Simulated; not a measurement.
# Sb: from a guess to a relaxed structure

Aim: relax a trial structure of Sb and see where it ends.

Method: DFT PBE, scalar-relativistic, plane waves, PAW.

1 further run of the same task is left out (it didn't finish).

### 1 The starting structure

Symmetry: I4_1/amd, No. 141, tetragonal system. The conventional cell has a = 11.323 Å, b = 11.323 Å, c = 7.543 Å, α = 90.00°, β = 90.00°, γ = 90.00°. Sb (site symmetry m) has 3 Sb at 2.67 Å as nearest neighbours.

Coordinates:

```cif
data_structure
_symmetry_space_group_name_H-M 'I4_1/amd:1'
_symmetry_Int_Tables_number 141
_cell_length_a 11.3228
_cell_length_b 11.3228
_cell_length_c 7.5426
_cell_angle_alpha 90.000
_cell_angle_beta 90.000
_cell_angle_gamma 90.000
_cell_volume 967.00
loop_
_atom_site_label
_atom_site_type_symbol
_atom_site_symmetry_multiplicity
_atom_site_Wyckoff_symbol
_atom_site_fract_x
_atom_site_fract_y
_atom_site_fract_z
_atom_site_occupancy
Sb1 Sb 16 h 0.00000 0.83327 0.00000 1
```

The cell is invented: 3-connected net of one element (I4_1/amd, No. 141). The dimensions are guesses.

### 2 The guess as it stands, on a coarse mesh

input.yaml

```yaml
crystal:
  lattice:
    - [-5.66137725, 5.66137725, 3.77132059]
    - [5.66137725, -5.66137725, 3.77132059]
    - [5.66137725, 5.66137725, -3.77132059]
  atoms:
    - { symbol: Sb, position: [0.83326842, 6.0e-08, 0.83326836] }
    - { symbol: Sb, position: [0.1667317, 6.0e-08, 0.16673164] }
    - { symbol: Sb, position: [0.75000006, 0.4167317, 0.66673164] }
    - { symbol: Sb, position: [0.75000006, 0.08326842, 0.33326836] }
    - { symbol: Sb, position: [0.5832683, 0.24999994, 0.33326836] }
    - { symbol: Sb, position: [0.91673158, 0.24999994, 0.66673164] }
    - { symbol: Sb, position: [0.99999994, 0.8332683, 0.83326836] }
    - { symbol: Sb, position: [0.99999994, 0.16673158, 0.16673164] }
basis:
  ecutwfc: 420
kpoints:
  mp_grid: { grid: [4, 4, 4] }
hamiltonian:
  xc: pbe
scf:
  occupations: { method: gaussian, width: 0.1 }
  lower_state_search: "off"
output:
  forces: true
  stress: true
  eigenvalues: true
```

The run is started by

```sh
$ dft run input.yaml --threads 1 --pin off --max-ram 2560MiB --backend cpu --events-out ev --progress --plain --runs-dir out
```

Log:

```text
[... 29 lines left out ...]
SCF 1 converged in 7 iterations: F = -51869.098888 eV  dr2 = 5.47e-8
SCF converged after 7 iterations
Free energy (F): -51869.098888 eV
Harris-Foulkes:  -51869.098888 eV  (|F-HF|=3.42e-8)
Internal energy: -51869.058084 eV  (E = F + TS)
E sigma→0 (E₀):  -51869.078486 eV
Entropy (-TS):   -0.040805 eV (-5.101 meV/atom)
Fermi energy:    2.683309 eV
--- Per-component energies (eV) ---
  E_band       = -2213.357776
  E_kinetic    = 1670.218310
  E_local      = -22302.332700  (includes V_loc(G=0)·N_el)
  E_nonlocal   = 2903.476231
  E_hartree    = 10124.540022
  E_xc         = -1109.181902
  E_vxc        = -771.632058  (∫ρ·V_xc dr)
  E_paw        = -36606.864893  (= ΣΔE_a)
  E_vpaw       = -3962.191681  (= ΣTr[D̂ρ^β])
  E_aug_tail   = -0.000012  (compensation charges beyond the density's cutoff)
  E_ewald      = -6548.913139
  E_smearing   = -0.040805  (= −TS)
  E_closure    = 0.000000  (closes the sum)
  Σ components = -51869.098888   (vs F -51869.098888, Δ=0.00e0)
--- Forces (eV/Å), atoms counted from 1 ---
  atom   1  Sb     0.00000000    -0.96733145    -2.60295170
  atom   2  Sb    -0.00000000     0.96733145    -2.60295170
  atom   3  Sb     0.96733145    -0.00000000    -2.60295170
  atom   4  Sb    -0.96733145     0.00000000    -2.60295170
  atom   5  Sb    -0.00000000    -0.96733145     2.60295170
  atom   6  Sb     0.00000000     0.96733145     2.60295170
  atom   7  Sb    -0.96733145    -0.00000000     2.60295170
  atom   8  Sb     0.96733145    -0.00000000     2.60295170
  max |Σ_I F_I| component: 8.88e-16 eV/Å
--- Stress (GPa, compression-positive) ---
        7.016156       0.000000      -0.000000
        0.000000       7.016156       0.000000
        0.000000      -0.000000       4.145992
  P = ⅓ Tr σ = 6.0594 GPa (60.594 kbar)
--- Band table (eV; the first three rows and the last of 13) ---
  k-point 0: bands = ["-26.7542", "-26.6915", "-26.6748", "-26.6457", "-26.6457", "-26.6419", "-26.6176", "-26.6176", "-26.5599", "-26.5199", "-26.5199", "-26.4864", "-26.4607", "-26.4288", "-26.4288", "-26.4214", "-26.4046", "-26.3911", "-26.3911", "-26.3766", "-26.3766", "-26.3454", "-26.3410", "-26.3142", "-26.3142", "-26.3142", "-26.3120", "-26.2971", "-26.2768", "-26.2765", "-26.2765", "-26.2629", "-26.2234", "-26.2234", "-26.2136", "-26.2122", "-26.2122", "-26.2090", "-26.1909", "-26.1861", "-9.8358", "-8.6183", "-7.9331", "-7.9331", "-6.3037", "-5.7860", "-5.7860", "-2.2967", "-2.2889", "-1.7596", "-0.3225", "-0.3225", "-0.1300", "0.0974", "0.5977", "0.8770", "0.8770", "0.9472", "2.4611", "2.4611", "2.6789", "2.6789", "3.2154", "4.5954", "5.5830", "5.5830", "6.1950", "6.3073", "6.3073", "6.5819", "7.1220", "7.1755"]
  k-point 1: bands = ["-26.7479", "-26.7061", "-26.6727", "-26.6526", "-26.6469", "-26.6461", "-26.6035", "-26.5993", "-26.5463", "-26.5417", "-26.5343", "-26.4688", "-26.4687", "-26.4447", "-26.4287", "-26.4102", "-26.3936", "-26.3881", "-26.3832", "-26.3826", "-26.3791", "-26.3599", "-26.3533", "-26.3272", "-26.3220", "-26.3008", "-26.3006", "-26.2854", "-26.2819", "-26.2736", "-26.2641", "-26.2575", "-26.2340", "-26.2185", "-26.2182", "-26.2126", "-26.2086", "-26.2082", "-26.1934", "-26.1915", "-9.7371", "-8.9981", "-7.8155", "-7.4447", "-6.8931", "-6.0611", "-4.9967", "-2.7794", "-2.0534", "-1.6292", "-0.7242", "-0.5865", "-0.4797", "-0.2005", "0.9226", "0.9674", "1.2843", "1.7532", "2.3334", "2.4576", "2.7225", "2.7758", "3.5128", "4.3644", "4.9302", "5.5979", "5.7475", "5.9829", "6.3371", "6.9686", "6.9890", "7.0222"]
  k-point 2: bands = ["-26.7302", "-26.7302", "-26.6645", "-26.6645", "-26.6484", "-26.6484", "-26.5748", "-26.5748", "-26.5666", "-26.5666", "-26.5107", "-26.5107", "-26.4449", "-26.4449", "-26.4133", "-26.4133", "-26.3986", "-26.3986", "-26.3841", "-26.3841", "-26.3712", "-26.3712", "-26.3462", "-26.3462", "-26.3103", "-26.3103", "-26.2896", "-26.2896", "-26.2683", "-26.2683", "-26.2570", "-26.2570", "-26.2341", "-26.2341", "-26.2098", "-26.2098", "-26.2052", "-26.2052", "-26.2006", "-26.2006", "-9.4475", "-9.4475", "-7.4648", "-7.4648", "-6.7040", "-6.7040", "-3.8633", "-3.8633", "-1.5724", "-1.5724", "-1.0002", "-1.0002", "-0.5344", "-0.5344", "1.0971", "1.0971", "1.8878", "1.8878", "2.6384", "2.6384", "2.6399", "2.6399", "4.1573", "4.1573", "4.5602", "4.5602", "5.8146", "5.8146", "6.4032", "6.4032", "7.4147", "7.4147"]
  k-point 12: bands = ["-26.7272", "-26.7272", "-26.6618", "-26.6618", "-26.6607", "-26.6607", "-26.5681", "-26.5681", "-26.5631", "-26.5631", "-26.5034", "-26.5034", "-26.4416", "-26.4416", "-26.4237", "-26.4237", "-26.4192", "-26.4192", "-26.3938", "-26.3938", "-26.3617", "-26.3617", "-26.3344", "-26.3344", "-26.2966", "-26.2966", "-26.2961", "-26.2961", "-26.2694", "-26.2694", "-26.2485", "-26.2485", "-26.2237", "-26.2237", "-26.2229", "-26.2229", "-26.2124", "-26.2124", "-26.1996", "-26.1996", "-9.3743", "-9.3743", "-7.9736", "-7.9736", "-5.6760", "-5.6760", "-4.7261", "-4.7261", "-1.0596", "-1.0596", "-1.0188", "-1.0188", "-0.7641", "-0.7641", "0.9770", "0.9770", "1.7072", "1.7072", "2.4263", "2.4263", "3.4691", "3.4691", "4.0807", "4.0807", "5.0729", "5.0729", "5.7694", "5.7694", "6.1491", "6.1491", "6.3276", "6.3276"]
```

It took 20 s on 1 thread of Arm Neoverse V2, shared host; peak memory 0.77 GiB.

Read-out: pressure 6.1 GPa, largest force 2.78 eV/Å, gap on this mesh none (metal). A cheap, loose relaxation comes first.

[end of part 1 of 3]
